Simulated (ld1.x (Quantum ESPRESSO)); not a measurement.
# A TM potential for gold, from input to tests

Aim: build the potential from the settings below, then test how well it stands in for the atom: other configurations, scattering, ghost states and the plane-wave cutoff that it needs.

Program: ld1.x (Quantum ESPRESSO) 7.5. Reference atom: PBE, scalar-relativistic, spherical and spin-unpolarised. All values are calculated.

## 1. Settings

The settings as typed:

```
element                        : gold (Au, Z = 79)
type                           : norm-conserving Troullier–Martins (Kleinman–Bylander form)
frozen core                    : [Kr] 4d10 4f14
valence charge                 : 19
reference configuration        : 5s2 5p6 5d10 6s1 6p0
partial waves                  : 5p (bound): rc 1.25 bohr; 5d (bound): rc 2.10 bohr; 5s (bound): rc 1.05 bohr
occupied shells without a wave : 6s
local potential                : the s channel
core correction                : not asked for
```

An earlier all-electron run gives the scale for the radii.

All-electron outer shells of the reference configuration (PBE, scalar-relativistic, ld1.x):

```json
{"shell": "4d", "level (eV)": "-325.90", "outermost node (bohr)": "0.20", "outermost maximum (bohr)": "0.41"}
{"shell": "5s", "level (eV)": "-108.37", "outermost node (bohr)": "0.48", "outermost maximum (bohr)": "0.84"}
{"shell": "4f", "level (eV)": "-81.12", "outermost node (bohr)": "–", "outermost maximum (bohr)": "0.37"}
{"shell": "5p", "level (eV)": "-59.78", "outermost node (bohr)": "0.52", "outermost maximum (bohr)": "0.96"}
{"shell": "5d", "level (eV)": "-6.88", "outermost node (bohr)": "0.56", "outermost maximum (bohr)": "1.21"}
{"shell": "6s", "level (eV)": "-5.76", "outermost node (bohr)": "1.11", "outermost maximum (bohr)": "2.32"}
{"shell": "6p", "level (eV)": "-0.77", "outermost node (bohr)": "1.32", "outermost maximum (bohr)": "3.64"}
```

## 2. The generation run

Au.in reads:

```
 &input
   title='Au', zed=79., rel=1, dft='PBE', iswitch=3,
   config='[Xe] 4f14 5d10 6s1 6p0',
   nld=3, rlderiv=2.30, eminld=-10.0, emaxld=5.0, deld=0.04
 /
 &inputp
   pseudotype=2, tm=.true., lloc=0,
   nlcc=.false.,
   file_pseudopw='Au.UPF', file_wfcaegen='ae.wfc', file_wfcncgen='nc.wfc', file_beta='beta', file_chi='chi'
 /
3
5P  2  1   6.00   0.00  1.25  1.25  0.0
5D  3  2  10.00   0.00  2.10  2.10  0.0
5S  1  0   2.00   0.00  1.05  1.05  0.0
 &test
   configts(1)='5s2 5p6 5d10 6s1 6p0'
 /
```

Run with:

```sh
$ ld1.x < Au.in > Au.out
```

What the program wrote to Au.out (without the banner and most projector matrices):

```text
     Program LD1 v.7.5
     --------------------------- All-electron run ----------------------------

     Au
     scalar relativistic calculation

     atomic number is 79.00
     dft =PBE   lsd =0 sic =0 latt =0  beta=0.20 tr2=1.0E-14
     Exchange-correlation= PBE
                           (   1   4   3   4   0   0   0)
     mesh =1279 r(mesh) = 100.03820 a.u. xmin = -7.00 dx = 0.01250
     1 Ry =  13.60569312 eV, c = 137.03599908

     n l     nl                  e(Ry)          e(Ha)          e(eV)
     1 0     1S 1( 2.00)     -5937.8510     -2968.9255    -80788.5789
     2 0     2S 1( 2.00)     -1047.6448      -523.8224    -14253.9334
     2 1     2P 1( 6.00)      -905.5357      -452.7678    -12320.4405
     3 0     3S 1( 2.00)      -247.2699      -123.6349     -3364.2783
     3 1     3P 1( 6.00)      -206.0597      -103.0298     -2803.5848
     4 0     4S 1( 2.00)       -53.6700       -26.8350      -730.2170
     4 1     4P 1( 6.00)       -40.1602       -20.0801      -546.4072
     3 2     3D 1(10.00)      -162.0868       -81.0434     -2205.3027
     5 0     5S 1( 2.00)        -7.9649        -3.9825      -108.3683
     5 1     5P 1( 6.00)        -4.3939        -2.1969       -59.7817
     4 2     4D 1(10.00)       -23.9531       -11.9765      -325.8979
     4 3     4F 1(14.00)        -5.9624        -2.9812       -81.1221
     5 2     5D 1(10.00)        -0.5054        -0.2527        -6.8769
     6 0     6S 1( 1.00)        -0.4235        -0.2117        -5.7619
     6 1     6P 1( 0.00)        -0.0566        -0.0283        -0.7702

     final scf error:  3.7E-15 reached in  36 iterations

     Etot =  -38023.750736 Ry,  -19011.875368 Ha, -517339.483893 eV

     Ekin =   42555.914499 Ry,   21277.957249 Ha,  579002.713236 eV
     Encl =  -94627.523971 Ry,  -47313.761986 Ha,-1287473.052139 eV
     Eh   =   14772.435361 Ry,    7386.217681 Ha,  200989.222207 eV
     Exc  =    -724.576625 Ry,    -362.288312 Ha,   -9858.367198 eV

     normalization and overlap integrals

     s(1S/1S) =  1.000000  <r> =   0.0169  <r2> =    0.0004  r(max) =   0.0104
     s(2S/2S) =  1.000000  <r> =   0.0711  <r2> =    0.0060  r(max) =   0.0604
     s(2P/2P) =  1.000000  <r> =   0.0642  <r2> =    0.0050  r(max) =   0.0501
     s(3S/3S) =  1.000000  <r> =   0.1838  <r2> =    0.0386  r(max) =   0.1704
     s(3P/3P) =  1.000000  <r> =   0.1851  <r2> =    0.0397  r(max) =   0.1683
     s(4S/4S) =  1.000000  <r> =   0.4070  <r2> =    0.1869  r(max) =   0.3841
     s(4P/4P) =  1.000000  <r> =   0.4335  <r2> =    0.2136  r(max) =   0.4038
     s(3D/3D) =  1.000000  <r> =   0.1677  <r2> =    0.0329  r(max) =   0.1378
     s(5S/5S) =  1.000000  <r> =   0.9270  <r2> =    0.9644  r(max) =   0.8441
     s(5P/5P) =  1.000000  <r> =   1.0731  <r2> =    1.3040  r(max) =   0.9565
     s(4D/4D) =  1.000000  <r> =   0.4584  <r2> =    0.2428  r(max) =   0.4088
     s(4F/4F) =  1.000000  <r> =   0.4987  <r2> =    0.3015  r(max) =   0.3746
     s(5D/5D) =  1.000000  <r> =   1.6193  <r2> =    3.1846  r(max) =   1.2129
     s(6S/6S) =  1.000000  <r> =   2.8675  <r2> =    9.5123  r(max) =   2.3234
     s(6P/6P) =  1.000000  <r> =   5.0740  <r2> =   31.4105  r(max) =   3.6439

     ------------------------ End of All-electron run ------------------------

     --------------------- Generating NC pseudopotential ---------------------

      Generating local pot.: lloc=0, matching radius rcloc =   1.0500

      Wfc   5P  rcut= 1.259  Using Troullier-Martins method

      Wfc   5D  rcut= 2.076  Using Troullier-Martins method

     ------------------- End of pseudopotential generation -------------------

     [... the all-electron block is printed once more ...]


     Computing logarithmic derivative in   2.30902
     Computing logarithmic derivative in   2.30902
     Computing the partial wave expansion
       no projector for channel:   0
     R is outside the sphere for l=    1 j= 0.00
     R is outside the sphere for l=    2 j= 0.00

     ---------------------- Testing the pseudopotential ----------------------

     Au
     scalar relativistic calculation

     atomic number is 79.00   valence charge is 19.00
     dft =PBE   lsd =0 sic =0 latt =0  beta=0.20 tr2=1.0E-14
     mesh =1279 r(mesh) = 100.03820 xmin = -7.00 dx = 0.01250

     n l     nl             e AE (Ry)        e PS (Ry)    De AE-PS (Ry)
     1 0     5S   1( 2.00)       -7.96492       -7.96505        0.00013
     2 1     5P   1( 6.00)       -4.39388       -4.39393        0.00005
     3 2     5D   1(10.00)       -0.50544       -0.50545        0.00000
     2 0     6S   1( 1.00)       -0.42349       -0.43667        0.01318  !
     3 1     6P   1( 0.00)       -0.05661       -0.05767        0.00107

     eps = 5.3E-15  iter = 21

     Etot =  -38023.750736 Ry,  -19011.875368 Ha, -517339.483893 eV
     Etotps =  -272.485717 Ry,    -136.242858 Ha,   -3707.357046 eV

     Ekin =      86.548001 Ry,      43.274000 Ha,    1177.545542 eV
     Encl =    -573.761715 Ry,    -286.880858 Ha,   -7806.425822 eV
     Ehrt =     232.392006 Ry,     116.196003 Ha,    3161.854312 eV
     Ecxc =     -25.456892 Ry,     -12.728446 Ha,    -346.358656 eV
     Epseu=       7.792883 Ry,       3.896442 Ha,     106.027578 eV

     ---------------------- End of pseudopotential test ----------------------
```

It took 1.7 s on 1 thread of Neoverse-V2, shared host. (Generation and the later configuration tests together.)

All-electron and pseudo partial waves u(r) = r·R(r), from the program's wave files:

| r (bohr) | 5s AE | 5s PS | 5d AE | 5d PS |
| --- | --- | --- | --- | --- |
| 0.105 | 0.3252 | 0.0674 | 0.2763 | 0.0028 |
| 0.210 | -0.0378 | 0.1510 | -0.0786 | 0.0216 |
| 0.315 | -0.6897 | 0.2696 | -0.3920 | 0.0687 |
| 0.420 | -0.3713 | 0.4426 | -0.3440 | 0.1494 |
| 0.525 | 0.2983 | 0.6759 | -0.0969 | 0.2607 |
| 0.630 | 0.8490 | 0.9381 | 0.1905 | 0.3922 |
| 0.735 | 1.1546 | 1.1519 | 0.4405 | 0.5284 |
| 0.840 | 1.2473 | 1.2415 | 0.6280 | 0.6531 |
| 0.945 | 1.1993 | 1.1989 | 0.7530 | 0.7533 |
| 1.050 | 1.0749 | 1.0749 | 0.8251 | 0.8214 |
| 1.155 | 0.9201 | 0.9201 | 0.8566 | 0.8565 |
| 1.260 | 0.7630 | 0.7630 | 0.8588 | 0.8625 |
| 1.365 | 0.6186 | 0.6186 | 0.8410 | 0.8460 |
| 1.470 | 0.4932 | 0.4932 | 0.8101 | 0.8144 |
| 1.575 | 0.3883 | 0.3883 | 0.7715 | 0.7741 |
| 1.680 | 0.3028 | 0.3028 | 0.7285 | 0.7297 |
| 1.785 | 0.2344 | 0.2344 | 0.6838 | 0.6842 |
| 1.890 | 0.1804 | 0.1804 | 0.6390 | 0.6390 |
| 1.995 | 0.1381 | 0.1381 | 0.5951 | 0.5951 |
| 2.100 | 0.1054 | 0.1054 | 0.5529 | 0.5529 |
| 2.205 | 0.0802 | 0.0802 | 0.5128 | 0.5128 |
| 2.310 | 0.0608 | 0.0608 | 0.4749 | 0.4749 |
| 2.415 | 0.0460 | 0.0460 | 0.4394 | 0.4394 |
| 2.520 | 0.0348 | 0.0348 | 0.4062 | 0.4062 |
| 2.625 | 0.0262 | 0.0262 | 0.3753 | 0.3753 |
| 2.730 | 0.0198 | 0.0198 | 0.3466 | 0.3466 |

(Continued in part 2 of 2.)
